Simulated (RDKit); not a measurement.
# C2H3BrO (SMILES BrC1CO1): levels of theory compared

We compute a comparison of 3 runs (MMFF94, UFF, extended Hückel) of C2H3BrO. The job is set up through a Python script.

Program for the calculation: RDKit 2026.09.1.

## Step 1: The system as given

The species is C2H3BrO (7 atoms), meant as a singlet with charge 0. As SMILES, `BrC1CO1`. The shape is that of a PBE0-D4/def2-TZVP optimisation.

Bond lengths: Br1–C2 1.922 Å, C2–C3 1.452 Å, C2–O4 1.381 Å, C3–O4 1.431 Å, C2–H5 1.084 Å, C3–H6 1.085 Å, C3–H7 1.086 Å. Some angles: Br1–C2–C3 120.1°, Br1–C2–O4 117.3°, C3–C2–O4 60.6°, C2–C3–O4 57.2°, C2–O4–C3 62.1°, Br1–C2–H5 110.1°, C3–C2–H5 123.1°, O4–C2–H5 117.2°, C2–C3–H6 118.5°, C2–C3–H7 119.9°.

## Step 2: The energy at MMFF94 (run 1)

mol.sdf reads:

```

     RDKit          3D

  7  7  0  0  0  0  0  0  0  0999 V2000
    1.3457   -0.8967   -1.5813 Br  0  0  0  0  0  0  0  0  0  0  0  0
   -0.1502   -0.4599   -0.4567 C   0  0  1  0  0  0  0  0  0  0  0  0
    0.0182    0.4559    0.6569 C   0  0  0  0  0  0  0  0  0  0  0  0
   -0.6611    0.8198   -0.5494 O   0  0  0  0  0  0  0  0  0  0  0  0
   -0.8610   -1.2786   -0.4481 H   0  0  0  0  0  0  0  0  0  0  0  0
    0.9855    0.9273    0.7985 H   0  0  0  0  0  0  0  0  0  0  0  0
   -0.6157    0.3642    1.5343 H   0  0  0  0  0  0  0  0  0  0  0  0
  2  1  1  0
  3  2  1  0
  4  3  1  0
  4  2  1  0
  2  5  1  1
  6  3  1  0
  7  3  1  0
M  END
$$$$
```

run.py reads:

```python
import json
import numpy as np
from rdkit import Chem
from rdkit.Chem import AllChem

molecule = Chem.MolFromMolFile("mol.sdf", removeHs=False)
symbols = [a.GetSymbol() for a in molecule.GetAtoms()]
start = molecule.GetConformer().GetPositions().copy()

props = AllChem.MMFFGetMoleculeProperties(molecule, mmffVariant="MMFF94")
ff = AllChem.MMFFGetMoleculeForceField(molecule, props)
e = ff.CalcEnergy()
g = np.array(ff.CalcGrad()).reshape(-1, 3)
print(f"MMFF94 energy {e:.5f} kcal/mol, gradient norm {np.linalg.norm(g):.4f} kcal/mol/angstrom")
print("atom  type  charge   gradient")
for i, a in enumerate(symbols):
    print(f"{a:<2}{i + 1:<3} {props.GetMMFFAtomType(i):4d} {props.GetMMFFPartialCharge(i):8.4f}  " + " ".join(f"{c:9.4f}" for c in g[i]))
names = ["Bond", "Angle", "StretchBend", "Oop", "Torsion", "VdW", "Ele"]
terms = []
for name in names:
    for other in names:
        getattr(props, f"SetMMFF{other}Term")(other == name)
    terms.append(AllChem.MMFFGetMoleculeForceField(molecule, props).CalcEnergy())
    print(f"{name:<12} {terms[-1]:11.5f} kcal/mol")
json.dump(dict(symbols=symbols, start=start.tolist(), energy=e, gradient=g.tolist(), charges_other=[props.GetMMFFPartialCharge(i) for i in range(len(symbols))], atom_types=[str(props.GetMMFFAtomType(i)) for i in range(len(symbols))], energy_term_names=names, energy_terms=terms), open("results.json", "w"))
```

Launch:

```sh
$ python run.py
```

The program printed:

```text
MMFF94 energy 5.37798 kcal/mol, gradient norm 92.8703 kcal/mol/angstrom
atom  type  charge   gradient
Br1     13  -0.1430     2.4366   -6.8962   -4.2009
C 2     22   0.1910   -10.8427   66.3742   33.1851
C 3     22  -0.0520    -4.5670  -20.6652  -25.7695
O 4      6  -0.2960    13.8083  -36.2018   10.5925
H 5      5   0.1000     2.0995   -5.3550   -9.3089
H 6      5   0.1000     2.8324    1.6568   -6.0520
H 7      5   0.1000    -5.7671    1.0872    1.5536
Bond             1.78193 kcal/mol
Angle            1.36755 kcal/mol
StretchBend     -0.21544 kcal/mol
Oop              0.00000 kcal/mol
Torsion          2.29510 kcal/mol
VdW              0.48590 kcal/mol
Ele             -0.33706 kcal/mol
```

It took 0.26 s on 1 thread of Arm Neoverse N1, shared host.

## Step 3: The energy at UFF (run 2)

mol.sdf is that of step 2.

ff.py reads:

```python
import json
import numpy as np
from rdkit import Chem
from rdkit.Chem import AllChem

molecule = Chem.MolFromMolFile("mol.sdf", removeHs=False)
symbols = [a.GetSymbol() for a in molecule.GetAtoms()]
start = molecule.GetConformer().GetPositions().copy()

ff = AllChem.UFFGetMoleculeForceField(molecule)
e = ff.CalcEnergy()
g = np.array(ff.CalcGrad()).reshape(-1, 3)
print(f"UFF energy {e:.5f} kcal/mol, gradient norm {np.linalg.norm(g):.4f} kcal/mol/angstrom")
json.dump(dict(symbols=symbols, start=start.tolist(), energy=e, gradient=g.tolist()), open("results.json", "w"))
```

Launch:

```sh
$ python ff.py
```

The program printed:

```text
UFF energy 340.83821 kcal/mol, gradient norm 94.7388 kcal/mol/angstrom
```

Run time: 0.26 s. Hardware: 1 thread of Arm Neoverse N1, shared host.

## Step 4: Energy and one-electron properties at extended Hückel (run 3)

mol.xyz reads:

```xyz
7

Br     1.345700    -0.896700    -1.581300
C     -0.150200    -0.459900    -0.456700
C      0.018200     0.455900     0.656900
O     -0.661100     0.819800    -0.549400
H     -0.861000    -1.278600    -0.448100
H      0.985500     0.927300     0.798500
H     -0.615700     0.364200     1.534300
```

run.py reads:

```python
# eht eht with RDKit
import json
import numpy as np
from rdkit import Chem
from rdkit.Chem import AllChem
from rdkit.Chem import rdDetermineBonds
from rdkit.Chem import rdEHTTools

mol = Chem.MolFromXYZFile("mol.xyz")
symbols = [a.GetSymbol() for a in mol.GetAtoms()]
start = mol.GetConformer().GetPositions().copy()

ok, res = rdEHTTools.RunMol(mol, keepOverlapAndHamiltonianMatrices=True)
if not ok:
    raise RuntimeError("the extended Hueckel run failed")
eps = np.array(res.GetOrbitalEnergies())
nel = res.numElectrons
homo = (nel + 1) // 2 - 1
print(f"{res.numOrbitals} orbitals, {nel} valence electrons, sum of one-electron energies {res.totalEnergy:.4f} eV")
for i in range(max(0, homo - 3), min(len(eps), homo + 6)):
    print(f"{i + 1:4d} {eps[i]:10.4f} eV", "(HOMO)" if i == homo else "(LUMO)" if i == homo + 1 else "")
q = np.array(res.GetAtomicCharges())
print("Mulliken charges:", " ".join(f"{a}{i + 1}={c:+.3f}" for i, (a, c) in enumerate(zip(symbols, q))))
op = res.GetReducedOverlapPopulationMatrix()
pairs = [(k, i, op[i * (i + 1) // 2 + k]) for i in range(len(symbols)) for k in range(i) if abs(op[i * (i + 1) // 2 + k]) > 0.1]
print("reduced overlap populations above 0.1")
for k, i, p in pairs:
    print(f"  {symbols[k]}{k + 1}-{symbols[i]}{i + 1} {p:7.3f}")
json.dump(dict(symbols=symbols, start=start.tolist(), energy=res.totalEnergy * 23.060548, homo=eps[homo], lumo=eps[homo + 1] if homo + 1 < len(eps) else None, orbital_energies=eps.round(4).tolist(), charges_mulliken=q.tolist(), bond_orders=[[k + 1, i + 1, round(p, 4)] for k, i, p in pairs], nel=nel), open("results.json", "w"))
```

Launch:

```sh
$ python run.py
```

The program printed:

```text
19 orbitals, 24 valence electrons, sum of one-electron energies -433.8178 eV
   9   -14.0432 eV
  10   -13.6628 eV
  11   -12.9207 eV
  12   -12.4270 eV (HOMO)
  13    -5.3791 eV (LUMO)
  14     0.3903 eV
  15     6.6822 eV
  16     8.8620 eV
  17    10.7030 eV
Mulliken charges: Br1=-0.112 C2=+0.605 C3=+0.393 O4=-0.958 H5=+0.016 H6=+0.027 H7=+0.028
reduced overlap populations above 0.1
  Br1-C2   0.662
  C2-C3   0.665
  C2-O4   0.504
  C3-O4   0.436
  C2-H5   0.804
  C3-H6   0.798
  C3-H7   0.795
```

Wall time 0.26 s (1 thread of Arm Neoverse N1, shared host).

Atomic charges (e):

```tsv
atom	Mulliken
Br1	-0.112
C2	+0.605
C3	+0.393
O4	-0.958
H5	+0.016
H6	+0.027
H7	+0.028
```

## Step 5: The series

```tsv
run	level	task	energy (Eh)	largest force (eV/Å)	wall time
1	MMFF94	energy	0.008570	3.252	0.26 s
2	UFF	energy	0.543160	3.048	0.26 s
3	extended Hückel	properties	-15.942509	–	0.26 s
```

## Step 6: Outcome

```
                      quantity         value
run 3: sum of orbital energies  -15.94251 Eh
            run 3: HOMO energy     -12.43 eV
            run 3: LUMO energy      -5.38 eV
          run 3: HOMO–LUMO gap       7.05 eV
```

What this shows: Force-field and semi-empirical energies have zeros of their own, so their totals don't compare. All runs together took 0.78 s, the longest 0.26 s.
